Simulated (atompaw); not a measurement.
**Pseudopotential generation for copper: PAW (atompaw), PBE**

Task: generate the file, and judge it by its logarithmic derivatives, its ghosts and its cutoff.

Program: atompaw 4.2.0.5. Reference atom: PBE, scalar-relativistic, spherical and spin-unpolarised. All values are calculated.

### Step 1. Starting point

Typed settings, in words:

- element: copper (Cu, Z = 29)
- type: PAW
- frozen core: [Ne] 3s2
- valence charge: 17
- reference configuration: 3p6 3d9 4s2 4p0
- partial waves: 4s (bound): rc 2.40 bohr; 4s channel at 0.1 Ry: rc 2.40 bohr; 3p (bound): rc 0.85 bohr; 4p (bound, empty): rc 1.15 bohr; 3d (bound): rc 1.35 bohr; 3d channel at 4.7 Ry: rc 1.35 bohr
- local potential: bessel scheme, radius 2.25 bohr
- core correction: smooth core density matched at 2.10 bohr
- augmentation charge: sinc compensation charge, radius 2.20 bohr; PAW radius 2.40 bohr; waves and projectors: custom rrkj vanderbiltortho

### Step 2. Generating the potential

File Cu.input:

```
Cu 29
GGA-PBE scalarrelativistic loggrid 1500 logderivrange -8 5 326
4 4 3 0 0 0
4 1 0
3 2 9
0 0 0
c
c
c
v
c
v
v
v
2
2.40 2.20 2.25 2.10
y
0.1
n
n
y
4.7
n
custom rrkj vanderbiltortho sinc
bessel
2.40
2.40
0.85
1.15
1.35
1.35
PWSCFOUT
UPFDX 0.0125d0 UPFXMIN -7.d0 UPFZMESH 29.d0
END
```

Started as:

```bash
$ atompaw < Cu.input > Cu.log
```

Output in the file Cu (summary file):

```text
 Completed calculations for Cu (AE)

 Exchange-correlation type: GGA, Perdew-Burke-Ernzerhof

 Radial integration grid is logarithmic 
 r0 =   2.8831811E-04 h =   8.3612251E-03   n =      1500 rmax =   8.0000000E+01

 Scalar relativistic calculation

 AEatom converged in  44 iterations
   nz     =  29.00
   delta  =       3.503547201673E-15

 All Electron Orbital energies:         
  n  l      occupancy      energy
  1  0      2.0000000E+00 -6.5093154E+02
  2  0      2.0000000E+00 -7.8515628E+01
  3  0      2.0000000E+00 -8.8196481E+00
  4  0      2.0000000E+00 -4.2719688E-01
  2  1      6.0000000E+00 -6.7817508E+01
  3  1      6.0000000E+00 -5.6819754E+00
  4  1      0.0000000E+00 -8.6079880E-02
  3  2      9.0000000E+00 -6.9960335E-01

 Total energy
   Total                    :    -3309.55356726436412

 ---
 Completed calculations for Cu (SC)

 Exchange-correlation type: GGA, Perdew-Burke-Ernzerhof

 Radial integration grid is logarithmic 
 r0 =   2.8831811E-04 h =   8.3612251E-03   n =      1500 rmax =   8.0000000E+01

 Scalar relativistic calculation

 SCatom converged in   4 iterations
   nz     =  29.00
   delta  =       2.386808696513E-15

 Valence Electron Orbital energies:         
  n  l      occupancy      energy
   4  0      2.0000000E+00 -4.2719688E-01
   3  1      6.0000000E+00 -5.6819754E+00
   4  1      0.0000000E+00 -8.6079879E-02
   3  2      9.0000000E+00 -6.9960335E-01

 Total energy
   Total                    :    -3309.55356728617835
   Valence                  :     -397.71495955432215

 PAW parameters: 
       lmax =            2
         rc =    2.4074237114650159     
        irc =         1081
   rc_shape =    2.2142959144224030     
    rc_vloc =    2.2516405656465772     
    rc_core =    2.1059368596544217     
   Vloc: truncated form - Vps(r)=A.sin(qr)/r for r<rc
   Projector type: RRKJ pseudization + Vanderbilt ortho.
   Sinc^2 compensation charge shape zeroed at   2.2143E+00

 Number of basis functions     6
 No.   n  nodes  l      Energy         Cp coeff         Occ
  1    4    3    0   -0.4271969E+00  0.3007302E+03  0.2000000E+01
  2  999    4    0    0.1000000E+00  0.4920771E+02  0.0000000E+00
  3    3    1    1   -0.5681975E+01 -0.2406458E+00  0.6000000E+01
  4    4    2    1   -0.8607988E-01 -0.7019873E+01  0.0000000E+00
  5    3    0    2   -0.6996033E+00 -0.1729817E+00  0.9000000E+01
  6  999    1    2    0.4700000E+01 -0.1094372E-02  0.0000000E+00

 Eigenvalues of overlap operator (in the basis of projectors):
    1        1.32617994E-03
    2        1.96041876E-01
    3        6.85554624E-01
    4        1.63758818E+01
    5        5.64483339E+01
    6        2.67095054E+02

 Orbital leakage outside PAW augmentation regions
   orb  is_core?  %out_of_sphere
   1 0    T           0.00
   2 0    T           0.00
   3 0    T           0.01
   4 0    F          55.49
   2 1    T           0.00
   3 1    F           0.04
   4 1    F          85.02
   3 2    F           2.74

 Summary of PAW energies
   Total valence energy     :   -397.71496416843934
   Smooth energy            :     93.93243358263152
   One center               :   -491.64739775107086
   Smooth kinetic           :    114.46926131718237
   Vloc energy              :     -2.92757299263437
   Smooth exch-corr         :    -21.15170411970570
   One-center xc            :   -113.43474289135915
```

It took 5.3 s on 1 thread of AMD EPYC 9R45, shared host.

Partial waves on a coarse radial grid (AE all-electron, PS pseudo):

| r (bohr) | 3d AE | 3d PS | 4s AE | 4s PS |
| --- | --- | --- | --- | --- |
| 0.092 | 0.0896 | 0.0032 | 0.0758 | 0.0479 |
| 0.185 | 0.3547 | 0.0247 | 0.1557 | 0.0960 |
| 0.277 | 0.6301 | 0.0773 | 0.0068 | 0.1429 |
| 0.369 | 0.8343 | 0.1656 | -0.1600 | 0.1890 |
| 0.462 | 0.9557 | 0.2854 | -0.2572 | 0.2344 |
| 0.554 | 1.0049 | 0.4204 | -0.2740 | 0.2778 |
| 0.646 | 1.0041 | 0.5528 | -0.2314 | 0.3196 |
| 0.738 | 0.9720 | 0.6638 | -0.1525 | 0.3595 |
| 0.831 | 0.9215 | 0.7399 | -0.0548 | 0.3976 |
| 0.923 | 0.8631 | 0.7732 | 0.0470 | 0.4331 |
| 1.015 | 0.8017 | 0.7674 | 0.1461 | 0.4662 |
| 1.108 | 0.7401 | 0.7319 | 0.2387 | 0.4971 |
| 1.200 | 0.6814 | 0.6808 | 0.3209 | 0.5250 |
| 1.292 | 0.6261 | 0.6262 | 0.3926 | 0.5502 |
| 1.385 | 0.5740 | 0.5740 | 0.4545 | 0.5729 |
| 1.477 | 0.5264 | 0.5264 | 0.5057 | 0.5925 |
| 1.569 | 0.4827 | 0.4827 | 0.5477 | 0.6094 |
| 1.662 | 0.4421 | 0.4421 | 0.5816 | 0.6237 |
| 1.754 | 0.4055 | 0.4055 | 0.6076 | 0.6351 |
| 1.846 | 0.3720 | 0.3720 | 0.6268 | 0.6438 |
| 1.938 | 0.3414 | 0.3414 | 0.6402 | 0.6498 |
| 2.031 | 0.3132 | 0.3132 | 0.6484 | 0.6532 |
| 2.123 | 0.2877 | 0.2877 | 0.6520 | 0.6541 |
| 2.215 | 0.2643 | 0.2643 | 0.6517 | 0.6523 |
| 2.308 | 0.2427 | 0.2427 | 0.6480 | 0.6481 |
| 2.400 | 0.2232 | 0.2232 | 0.6414 | 0.6414 |

### Step 3. Does it scatter like the atom?

Taken from the files of the generation run. The phase is arctan(r·u′/u) with u = r·R, unwrapped, with energies in Ry. A pole is an energy at which the radial function vanishes at the test radius. The pseudo phase is shifted by a multiple of π to meet the all-electron one at the reference energy. Levels narrower than the energy grid can be missing from the poles. The last column is the largest difference on the grid between −1 and +1 Ry.

```tsv
channel	radius (bohr)	reference (Ry)	poles AE	poles PS	window around the reference with phases within 0.05 rad (Ry)	largest difference near zero (rad)
s	2.41	-0.43	1.56	1.56	below 3.9	0.000
p	2.41	-0.09	-5.66, 2.71	-5.66, 2.77	the whole range	0.003
d	2.41	-0.70	-0.59, 4.75	-0.59, 4.75	below 1.2	0.027
```

Phases (rad) along the scan:

| E (Ry) | d AE | d PS | p AE | p PS |
| --- | --- | --- | --- | --- |
| -8.00 | 1.427 | 1.427 | 1.419 | 1.419 |
| -7.52 | 1.422 | 1.423 | 1.413 | 1.413 |
| -7.04 | 1.417 | 1.418 | 1.407 | 1.407 |
| -6.56 | 1.412 | 1.413 | 1.400 | 1.400 |
| -6.08 | 1.406 | 1.407 | 1.389 | 1.389 |
| -5.60 | 1.400 | 1.400 | -1.722 | -1.722 |
| -5.12 | 1.392 | 1.393 | -1.758 | -1.758 |
| -4.64 | 1.384 | 1.385 | -1.771 | -1.771 |
| -4.16 | 1.374 | 1.375 | -1.784 | -1.784 |
| -3.68 | 1.362 | 1.363 | -1.800 | -1.800 |
| -3.20 | 1.348 | 1.349 | -1.820 | -1.819 |
| -2.72 | 1.330 | 1.331 | -1.844 | -1.844 |
| -2.24 | 1.305 | 1.308 | -1.877 | -1.876 |
| -1.76 | 1.269 | 1.272 | -1.923 | -1.923 |
| -1.28 | 1.194 | 1.199 | -1.994 | -1.993 |
| -0.80 | 0.313 | 0.325 | -2.117 | -2.117 |
| -0.32 | -1.790 | -1.785 | -2.378 | -2.378 |
| 0.16 | -1.921 | -1.911 | -3.044 | -3.043 |
| 0.64 | -2.051 | -2.032 | -3.948 | -3.946 |
| 1.12 | -2.277 | -2.237 | -4.359 | -4.356 |
| 1.60 | -2.798 | -2.706 | -4.535 | -4.531 |
| 2.08 | -3.692 | -3.600 | -4.631 | -4.627 |
| 2.56 | -4.221 | -4.189 | -4.696 | -4.690 |
| 3.04 | -4.445 | -4.434 | -4.745 | -4.738 |
| 3.52 | -4.561 | -4.558 | -4.788 | -4.779 |
| 4.00 | -4.635 | -4.633 | -4.831 | -4.817 |
| 4.48 | -4.687 | -4.687 | -4.880 | -4.859 |
| 4.96 | -4.731 | -4.730 | -4.941 | -4.907 |

### Step 4. Plane-wave convergence, by spherical Bessel functions

This step uses the generator's waves and projectors in a separate script. Basis: spherical Bessel functions vanishing at 20 bohr, q² up to the cutoff; potential fixed at the reference.

All-electron valence levels (Ry): 4s -0.4272, 3p -5.6820, 4p -0.0861, 3d -0.6996. The lowest levels of each channel (Ry) by cutoff; the last column sums, over occupied levels, occupation times the distance from the level at 400 Ry. A positive value at high cutoff is not a bound level.

| cutoff (Ry) | s #1 | p #1 | p #2 | d #1 | f #1 | Σ f·Δε (mRy) |
| --- | --- | --- | --- | --- | --- | --- |
| 8 | -0.4271 | -2.0659 | -0.0065 | 0.0643 | 0.1135 | 28571.4 |
| 18 | -0.4272 | -3.9098 | -0.0272 | 0.0638 | 0.1135 | 17504.0 |
| 30 | -0.4272 | -4.7286 | -0.0398 | -0.3844 | 0.1135 | 8557.4 |
| 50 | -0.4272 | -5.3428 | -0.0628 | -0.6947 | 0.1135 | 2079.5 |
| 70 | -0.4272 | -5.6006 | -0.0810 | -0.6986 | 0.1135 | 497.2 |
| 110 | -0.4272 | -5.6806 | -0.0860 | -0.6995 | 0.1135 | 9.4 |
| 160 | -0.4272 | -5.6815 | -0.0861 | -0.6996 | 0.1135 | 3.8 |
| 200 | -0.4272 | -5.6819 | -0.0861 | -0.6996 | 0.1135 | 0.9 |
| 260 | -0.4272 | -5.6820 | -0.0861 | -0.6996 | 0.1135 | 0.4 |
| 400 | -0.4272 | -5.6821 | -0.0861 | -0.6996 | 0.1135 | 0.0 |

The sum stays within 10 mRy from 110 Ry and within 1 mRy from 200 Ry. The sum leaves out empty levels, which can need more. Ghost test: no level below the all-electron spectrum of its channel (s, p, d, f tested).

### Step 5. Outcome

```
                                                quantity                             value
               cutoffs for 10 and 1 mRy, occupied levels                 110 Ry and 200 Ry
                                            bound ghosts                        none found
largest phase difference near zero energy, channels read                         0.027 rad
         lowest eigenvalue of the overlap (Bessel basis)                         0.410 (p)
        share of valence orbitals outside the PAW sphere  4s 55 %, 3p 0 %, 4p 85 %, 3d 3 %
                                                UPF file                           written
```

**Reading.** The potential is hard: the looser tolerance needs 110 Ry. The slowest occupied level is 3p: taken alone it needs 120 Ry to come within 1 mRy, against 70 Ry for 3d. No bound ghost shows below the valence levels. Near zero energy the phases of the channels with partial waves agree within 0.027 rad. All of this concerns the isolated atom, not yet a solid.
